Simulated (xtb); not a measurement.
# C3H12BP (B(PH3)Me3): GFN0-xTB

What is the vertical singlet–triplet gap of C3H12BP (B(PH3)Me3) at GFN0-xTB? 

Program for the calculation: xtb 6.7.1.

7 further runs of the same task are left out: 7 set aside as unsound or not needed.

## 1. The molecule

C3H12BP: 17 atoms, total charge 0, spin state singlet. SMILES: `CB(C)(C)<-P`. The shape is that of a GFN2-xTB optimisation.

Bond lengths: B1–P2 2.014 Å, B1–C6 1.625 Å, B1–C10 1.626 Å, B1–C14 1.626 Å, P2–H3 1.384 Å, P2–H4 1.384 Å, P2–H5 1.384 Å, C6–H7 1.088 Å, C6–H8 1.091 Å, C6–H9 1.091 Å, C10–H11 1.088 Å, C10–H12 1.091 Å, C10–H13 1.091 Å, C14–H15 1.091 Å, C14–H16 1.091 Å, C14–H17 1.088 Å. Some angles: P2–B1–C6 103.8°, P2–B1–C10 103.7°, P2–B1–C14 103.7°, C6–B1–C10 114.5°, C6–B1–C14 114.5°, C10–B1–C14 114.6°, B1–P2–H3 120.1°, B1–P2–H4 120.3°, B1–P2–H5 120.2°, B1–C6–H7 110.7°.

## 2. Energy and gradient at GFN0-xTB

The input, in.coord:

```
$coord angs
     0.0010800     0.0025100    -0.2667700  B
    -0.0039300    -0.0142300     1.7468000  P
    -1.2031700    -0.0046400     2.4381900  H
     0.6057400     1.0064900     2.4554800  H
     0.5767200    -1.0655700     2.4350100  H
     1.5803600    -0.0026000    -0.6509900  C
     1.7139800     0.0040700    -1.7306500  H
     2.0997900    -0.8866100    -0.2779300  H
     2.1086400     0.8711200    -0.2659300  H
    -0.7802900     1.3774000    -0.6433300  C
    -0.8457400     1.5006300    -1.7221700  H
    -0.2763100     2.2649400    -0.2575600  H
    -1.8035500     1.3944700    -0.2649200  H
    -0.7946500    -1.3577400    -0.6656300  C
    -1.8192200    -1.3695900    -0.2907200  H
    -0.3015500    -2.2567900    -0.2923800  H
    -0.8579000    -1.4638700    -1.7465100  H
$end
```

Launch:

```bash
$ xtb in.coord --grad --gfn 0 > xtb.out 2> xtb.err
```

The program printed:

```text
* xtb version 6.7.1
[...]
          :  # basis functions                  50          :
[...]
          :  # electrons                        32          :
[...]
 Zeroth order Hamiltonian       ...        0 min,  0.001 sec ( 12.558%)
[...]
         ::                     SUMMARY                     ::
         :::::::::::::::::::::::::::::::::::::::::::::::::::::
         :: total energy             -16.815689327469 Eh    ::
         :: gradient norm              0.019669774719 Eh/a0 ::
         :: HOMO-LUMO gap              6.190905248599 eV    ::
         ::.................................................::
         :: H0 energy                -16.990792615134 Eh    ::
         :: repulsion energy           0.244390799283 Eh    ::
         :: electrostat energy        -0.025424364812 Eh    ::
         :: -> Gsolv                   0.000000000000 Eh    ::
         ::    -> Gsasa                0.000000000000 Eh    ::
         ::    -> Gshift               0.000000000000 Eh    ::
         :: dispersion energy         -0.005283718461 Eh    ::
         :: short-range corr.         -0.038579428345 Eh    ::
         :: add. restraining           0.000000000000 Eh    ::
         :: total charge              -0.000000000000 e     ::
         :::::::::::::::::::::::::::::::::::::::::::::::::::::
[...]
        16        2.0000           -0.4294970             -11.6872 (HOMO)
        17                         -0.2019854              -5.4963 (LUMO)
[...]
     #   Z          covCN         q      C6AA      α(0)
     1   5          3.614    -0.089    37.420     9.848
     2  15          3.983     0.215   154.505    22.273
     3   1          0.977    -0.045     3.955     3.108
     4   1          0.977    -0.045     3.957     3.109
     5   1          0.977    -0.045     3.956     3.108
     6   6          3.702    -0.277    29.422     7.846
     7   1          0.925     0.099     1.793     2.094
     8   1          0.924     0.090     1.875     2.141
     9   1          0.924     0.090     1.875     2.141
    10   6          3.703    -0.277    29.423     7.846
    11   1          0.925     0.099     1.792     2.094
    12   1          0.924     0.090     1.875     2.141
    13   1          0.924     0.090     1.875     2.141
    14   6          3.703    -0.277    29.420     7.845
[...]
     #   Z sym  total        # sym  WBO       # sym  WBO       # sym  WBO
 ---------------------------------------------------------------------------
     1   5      3.348 --     6      0.879    10      0.879    14      0.879
                             2      0.664
     2  15      3.652 --     3      0.965     5      0.965     4      0.965
                             1      0.664
     3   1      0.974 --     2      0.965
     4   1      0.974 --     2      0.965
     5   1      0.974 --     2      0.965
     6   6      3.858 --     9      0.981     8      0.981     7      0.979
                             1      0.879
     7   1      0.986 --     6      0.979
     8   1      0.982 --     6      0.981
     9   1      0.982 --     6      0.981
    10   6      3.858 --    12      0.981    13      0.981    11      0.979
[...]
          | TOTAL ENERGY              -16.815689327469 Eh   |
          | GRADIENT NORM               0.019669774719 Eh/α |
          | HOMO-LUMO GAP               6.190905248599 eV   |
           -------------------------------------------------
[...]
```

Standard error:

```text
normal termination of xtb
```

Run time: 0.034 s. Hardware: 1 thread of Arm Neoverse N1, shared host.

## 3. The triplet at the same level

The input, input.xyz:

```xyz
17
B(PH3)Me3
B      0.00108000     0.00251000    -0.26677000
P     -0.00393000    -0.01423000     1.74680000
H     -1.20317000    -0.00464000     2.43819000
H      0.60574000     1.00649000     2.45548000
H      0.57672000    -1.06557000     2.43501000
C      1.58036000    -0.00260000    -0.65099000
H      1.71398000     0.00407000    -1.73065000
H      2.09979000    -0.88661000    -0.27793000
H      2.10864000     0.87112000    -0.26593000
C     -0.78029000     1.37740000    -0.64333000
H     -0.84574000     1.50063000    -1.72217000
H     -0.27631000     2.26494000    -0.25756000
H     -1.80355000     1.39447000    -0.26492000
C     -0.79465000    -1.35774000    -0.66563000
H     -1.81922000    -1.36959000    -0.29072000
H     -0.30155000    -2.25679000    -0.29238000
H     -0.85790000    -1.46387000    -1.74651000
```

Launch:

```bash
$ xtb input.xyz --json --gfn 0 -c 0 --uhf 2 --grad -P 1 > input.out 2> xtb.err
```

The program printed (excerpt; [...] marks lines left out):

```text
* xtb version 6.7.1
[...]
          :  # basis functions                  50          :
[...]
          :  # electrons                        32          :
[...]
 Zeroth order Hamiltonian       ...        0 min,  0.001 sec ( 12.089%)
[...]
         ::                     SUMMARY                     ::
         :::::::::::::::::::::::::::::::::::::::::::::::::::::
         :: total energy             -16.589453387048 Eh    ::
         :: gradient norm              0.044233792169 Eh/a0 ::
         :: HOMO-LUMO gap              0.002302831476 eV    ::
         ::.................................................::
         :: H0 energy                -16.764556674713 Eh    ::
         :: repulsion energy           0.244390799283 Eh    ::
         :: electrostat energy        -0.025424364812 Eh    ::
         :: -> Gsolv                   0.000000000000 Eh    ::
         ::    -> Gsasa                0.000000000000 Eh    ::
         ::    -> Gshift               0.000000000000 Eh    ::
         :: dispersion energy         -0.005283718461 Eh    ::
         :: short-range corr.         -0.038579428345 Eh    ::
         :: add. restraining           0.000000000000 Eh    ::
         :: total charge              -0.000000000000 e     ::
         :::::::::::::::::::::::::::::::::::::::::::::::::::::
[...]
        17        0.5111           -0.2019854              -5.4963 (HOMO)
        18        0.4889           -0.2019008              -5.4940 (LUMO)
[...]
          | TOTAL ENERGY              -16.589453387048 Eh   |
          | GRADIENT NORM               0.044233792169 Eh/α |
          | HOMO-LUMO GAP               0.002302831476 eV   |
           -------------------------------------------------
[...]
```

Standard error:

```text
normal termination of xtb
```

It took 0.034 s on 1 thread of Arm Neoverse N1, shared host.

## 4. Results

At GFN0-xTB:

| quantity | value |
| --- | --- |
| singlet: total energy | -16.81569 Eh |
| singlet: dipole moment | 5.02 D |
| singlet: HOMO energy | -11.69 eV |
| singlet: LUMO energy | -5.50 eV |
| singlet: HOMO–LUMO gap | 6.19 eV |
| singlet: dispersion energy | -13.87 kJ/mol |
| singlet: largest force on an atom | 0.613 eV/Å |
| singlet: mean polarisability (D4 model) | 84.1 bohr³ |
| triplet: total energy | -16.58945 Eh |
| triplet: dipole moment | 1.85 D |
| triplet: HOMO energy (partly filled) | -5.50 eV |
| triplet: LUMO energy | -5.49 eV |
| triplet: dispersion energy | -13.87 kJ/mol |
| triplet: largest force on an atom | 1.228 eV/Å |
| triplet: mean polarisability (D4 model) | 84.1 bohr³ |
| vertical energy of the triplet above the singlet | 6.156 eV |

The method runs without spin polarisation, so open shells lack the exchange term that lowers high spin: such gaps come out too high and can have the wrong sign. The largest force (singlet) is 0.61 eV/Å: the shape isn't a stationary point for this species at this level. At this shape the triplet lies 6.16 eV (594 kJ/mol) above the singlet.
